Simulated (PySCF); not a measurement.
**C3H7FSi: NMR shifts and electronic excitations**

Aim: predict the NMR shifts and electronic excitations of C3H7FSi (`C[C@@H]1[SiH2][C@H]1F`).

The runs use PySCF 2.14.0, with density-fitted response routines of our own; the level of theory stands in each step. All values are computed, except where a source is named. Atoms are numbered from 0 throughout.

## 1. Starting geometry

12 atoms, charge 0, multiplicity 1; geometry from: GFN2-xTB, normal-mode sample at 1000 K. It lies 2.92 eV above the xTB minimum.

Bonds of the start (Å): C0–C1 1.42, C1–Si2 1.78, Si2–C3 1.94, C3–F4 1.29, C3–C1 1.52, C0–H5 1.34, C0–H6 1.25, C0–H7 1.21, C1–H8 1.09, Si2–H9 1.69, Si2–H10 1.51, C3–H11 1.10.

## 2. Chemical shifts: PBE0/pcSseg-1

The job: settings as JSON, then the geometry in Å.

```
{"job": {"kind": "nmr", "xc": "PBE0", "basis": "pcSseg-1"}, "charge": 0, "multiplicity": 1}
C      1.368376    -0.437454    -0.067783
C      0.148206     0.020968     0.503193
Si    -1.430980    -0.664074     0.056257
C     -0.642274     1.082843    -0.239267
F     -1.005455     2.246788     0.179751
H      1.710630     0.674201    -0.732138
H      0.996841    -1.313017    -0.878865
H      2.084435    -0.878278     0.806637
H      0.383733     0.274790     1.538081
H     -2.723168    -1.300023     0.934103
H     -1.074008    -1.582597    -1.083696
H     -0.311564     0.968270    -1.277357
```

With the program's defaults for keys left out, this is: GIAO PBE0/pcSseg-1 NMR shielding, non-relativistic, gas phase.

Started as:

```sh
> OMP_NUM_THREADS=1 python probes_run.py task.json out
```

This one command runs all jobs of the session in turn.

Output:

```text
coarse grid: 10312 points
cycle   1  E = -507.2265489896  dE =  5.774e-01  |g| = 4.763e-01  |ddm| = 3.049e+00
cycle   2  E = -507.1903001537  dE =  3.625e-02  |g| = 6.243e-01  |ddm| = 9.475e-01
cycle   3  E = -507.2731718746  dE = -8.287e-02  |g| = 5.449e-02  |ddm| = 6.304e-01
cycle   4  E = -507.2737284022  dE = -5.565e-04  |g| = 2.994e-02  |ddm| = 9.173e-02
cycle   5  E = -507.2739534018  dE = -2.250e-04  |g| = 6.474e-03  |ddm| = 3.560e-02
cycle   6  E = -507.2739618709  dE = -8.469e-06  |g| = 2.350e-03  |ddm| = 7.384e-03
final grid: 94760 points
cycle   7  E = -507.3086451777  dE = -2.056e-05  |g| = 4.406e-03  |ddm| = 1.773e-02
cycle   8  E = -507.3086396790  dE =  5.499e-06  |g| = 6.258e-03  |ddm| = 1.038e-02
cycle   9  E = -507.3086504573  dE = -1.078e-05  |g| = 4.667e-04  |ddm| = 6.324e-03
cycle  10  E = -507.3086505062  dE = -4.894e-08  |g| = 2.235e-04  |ddm| = 8.021e-04
cycle  11  E = -507.3086505176  dE = -1.140e-08  |g| = 3.824e-05  |ddm| = 1.888e-04
cycle  12  E = -507.3086505179  dE = -2.832e-10  |g| = 1.606e-05  |ddm| = 4.914e-05
converged SCF energy = -507.3086505179

GIAO shielding tensors (ppm)
atom      isotropic    diamagn.    paramagn.     s11        s22        s33       span
  0 C      111.694     248.268    -136.574     88.246    106.214    140.621     52.375
  1 C      174.735     258.335     -83.600    145.128    171.759    207.318     62.190
  2 Si     396.468     880.812    -484.344    263.948    383.615    541.841    277.893
  3 C      100.844     249.741    -148.897     61.488     77.514    163.531    102.043
  4 F      436.975     468.748     -31.773    356.252    460.856    493.818    137.566
  5 H       24.255      24.798      -0.543     19.766     23.211     29.787     10.021
  6 H       26.403      27.080      -0.677     21.558     25.953     31.699     10.141
  7 H       25.166      26.385      -1.219     21.375     22.972     31.153      9.777
  8 H       29.314      32.008      -2.694     23.750     28.969     35.222     11.472
  9 H       24.518      25.683      -1.166     21.192     23.012     29.350      8.158
 10 H       28.669      30.188      -1.519     24.274     27.612     34.121      9.846
 11 H       27.933      30.976      -3.043     23.301     29.060     31.438      8.137
```

Wall time 8.1 s (1 thread of Arm Neoverse V2, shared host); peak memory 0.58 GiB.

The references, computed at this level on geometries of the same kind, shield at (ppm): 1H TMS 31.72, 13C TMS 186.9, 29Si TMS 349.2, 19F CFCl3 170.9. Their shielding less the atom's gives the shift. The references are single molecules in the gas phase. Each atom is listed at this fixed geometry, with no averaging over motion; a spectrum would average atoms that exchange fast.

```tsv
atoms	environment	σ (ppm)	δ (ppm)
C3	three-membered-ring carbon	100.8	86.1
C0	methyl carbon	111.7	75.2
C1	three-membered-ring carbon	174.7	12.2
H5	hydrogen on a methyl carbon	24.25	7.46
H9	hydrogen on a silicon bonded to 2 C, in a 3-membered ring	24.52	7.20
H7	hydrogen on a methyl carbon	25.17	6.55
H6	hydrogen on a methyl carbon	26.40	5.31
H11	hydrogen on a three-membered-ring carbon	27.93	3.78
H10	hydrogen on a silicon bonded to 2 C, in a 3-membered ring	28.67	3.05
H8	hydrogen on a three-membered-ring carbon	29.31	2.40
Si2	silicon bonded to 2 C, 2 H, in a 3-membered ring	396.5	-47.3
F4	fluorine on an sp3 carbon	437.0	-266.0
```

Charges from the same density, by scheme (e):

```tsv
atoms	Mulliken	IAO	Hirshfeld	ESP fit
C0	-0.30	-0.29	-0.08	-0.64
C1	-0.47	-0.42	-0.16	0.29
Si2	0.41	0.54	0.26	-0.10
C3	0.05	-0.01	-0.01	0.02
F4	-0.23	-0.25	-0.07	-0.16
```

Mayer bond orders: C0–C1 0.99, C1–Si2 0.89, Si2–C3 0.94, C3–F4 0.97, C3–C1 0.87.

Ring of atoms C1, Si2, C3: NICS(0) -26.7, NICS(1) -7.5, NICS(1)zz -12.9 ppm.

In rings of three or four atoms NICS is ruled by the nearby σ bonds, so it says little on aromaticity.

## 3. TDDFT and polarisability: CAM-B3LYP/def2-SVPD

Settings changed since step 2:

```diff
@@ -1,2 +1,2 @@
-{"job": {"kind": "nmr", "xc": "PBE0", "basis": "pcSseg-1"}, "charge": 0, "multiplicity": 1}
+{"job": {"kind": "uv", "xc": "CAM-B3LYP", "basis": "def2-SVPD", "nstates": 5, "ntriplets": 2}, "charge": 0, "multiplicity": 1}
 C      1.368376    -0.437454    -0.067783
```

Method: TDDFT CAM-B3LYP/def2-SVPD, vertical, gas phase, core orbitals frozen in the response.

Output:

```text
coarse grid: 10312 points
cycle   1  E = -507.2581740347  dE =  6.339e-01  |g| = 4.356e-01  |ddm| = 4.170e+00
cycle   2  E = -507.2636203258  dE = -5.446e-03  |g| = 4.493e-01  |ddm| = 9.365e-01
cycle   3  E = -507.2993872827  dE = -3.577e-02  |g| = 4.762e-02  |ddm| = 4.431e-01
cycle   4  E = -507.2997606697  dE = -3.734e-04  |g| = 2.020e-02  |ddm| = 7.036e-02
cycle   5  E = -507.2998454252  dE = -8.476e-05  |g| = 6.612e-03  |ddm| = 3.666e-02
cycle   6  E = -507.2998556866  dE = -1.026e-05  |g| = 1.311e-03  |ddm| = 1.015e-02
cycle   7  E = -507.2998561841  dE = -4.974e-07  |g| = 4.022e-04  |ddm| = 2.330e-03
final grid: 94760 points
cycle   8  E = -507.3721916100  dE = -2.116e-05  |g| = 2.073e-03  |ddm| = 4.885e-02
cycle   9  E = -507.3721917311  dE = -1.211e-07  |g| = 2.087e-03  |ddm| = 6.885e-03
cycle  10  E = -507.3721926046  dE = -8.735e-07  |g| = 2.523e-04  |ddm| = 2.232e-03
cycle  11  E = -507.3721926157  dE = -1.104e-08  |g| = 1.331e-04  |ddm| = 4.917e-04
cycle  12  E = -507.3721926195  dE = -3.865e-09  |g| = 1.813e-05  |ddm| = 1.886e-04
cycle  13  E = -507.3721926197  dE = -1.255e-10  |g| = 6.742e-06  |ddm| = 5.194e-05
converged SCF energy = -507.3721926197

Static polarisability (au): isotropic 71.310, principal 60.044 66.136 87.750

Singlet excitations
state   eV       nm        f      main configurations
  1   5.3479    231.8   0.01481   H->L+1 0.53, H->L 0.42
  2   5.8727    211.1   0.10043   H->L 0.49, H->L+1 0.40
  3   6.2564    198.2   0.02444   H->L+2 0.87, H->L+4 0.09
  4   6.5313    189.8   0.01610   H-1->L 0.58, H->L+4 0.22
  5   6.7399    184.0   0.01332   H->L+3 0.41, H-1->L+1 0.38

Triplet excitations (Tamm-Dancoff, eV): 4.1764 4.8543
```

Run time: 13 s. Hardware: 1 thread of Arm Neoverse V2, shared host; peak memory 0.74 GiB.

Frontier orbitals and where they lie:

```tsv
orbital	eV	atoms
HOMO−3	-11.06	C1 25 %, C0 23 %, H8 12 %
HOMO−2	-10.73	Si2 32 %, H10 20 %, H9 20 %
HOMO−1	-9.23	C1 26 %, C3 16 %, C0 13 %
HOMO	-8.05	Si2 28 %, C3 26 %, C1 15 %
LUMO	0.63	Si2 33 %, C3 22 %, H9 21 %
LUMO+1	0.97	Si2 37 %, H9 15 %, C1 14 %
LUMO+2	1.19	Si2 27 %, C0 16 %, H5 11 %
```

With each of the 5 states as a Gaussian band of 0.4 eV half-width at 1/e, the curve within the window shown has maxima at 210 nm (ε 4,600) L/(mol cm). Beyond the last state computed it falls off for lack of states. The curve at chosen wavelengths:

(nm, ε (L/mol/cm)): (176, 459), (179, 756), (183, 1207), (186, 1543), (190, 1983), (193, 2350), (196, 2793), (200, 3500), (203, 4034), (207, 4543), (210, 4645), (213, 4468), (217, 3878), (220, 3289), (224, 2493), (227, 1970), (230, 1539), (234, 1101), (237, 855), (241, 605), (244, 461), (247, 345), (251, 226), (254, 160), (258, 97), (261, 65)

Ground-state properties from the same run:

```tsv
property	computed
dipole moment (D)	1.16
polarisability (Å³)	10.57
HOMO–LUMO gap (eV)	8.68
−ε(HOMO) (eV)	8.05
```

## 4. Summary of results

| quantity | value |
| --- | --- |
| 13C shifts against TMS (PBE0/pcSseg-1) | 86.1, 75.2, 12.2 ppm |
| 1H shifts against TMS (PBE0/pcSseg-1) | 7.46, 7.20, 6.55, 5.31, 3.78, 3.05, 2.40 ppm |
| 29Si shifts against TMS (PBE0/pcSseg-1) | -47.3 ppm |
| 19F shifts against CFCl3 (PBE0/pcSseg-1) | -266.0 ppm |
| lowest singlet (CAM-B3LYP/def2-SVPD) | 5.35 eV (232 nm), f = 0.015 |
| brightest single state of those computed | state 2, 5.87 eV, f = 0.100 |
| lowest triplet | 4.18 eV |

Shifts at one fixed geometry are not the observed spectrum, which averages over the motion. At PBE0/pcSseg-1: The widest tensor belongs to Si2: span 278 ppm, with a paramagnetic part of -484 ppm. The lowest singlet, at 5.35 eV, is HOMO→LUMO+1 0.53, HOMO→LUMO 0.42 and is weak; of the 5 states computed, the strongest absorption comes from state 2 at 5.87 eV. The lowest triplet lies 1.17 eV below the lowest singlet (triplets in Tamm-Dancoff, singlets in full TDDFT).
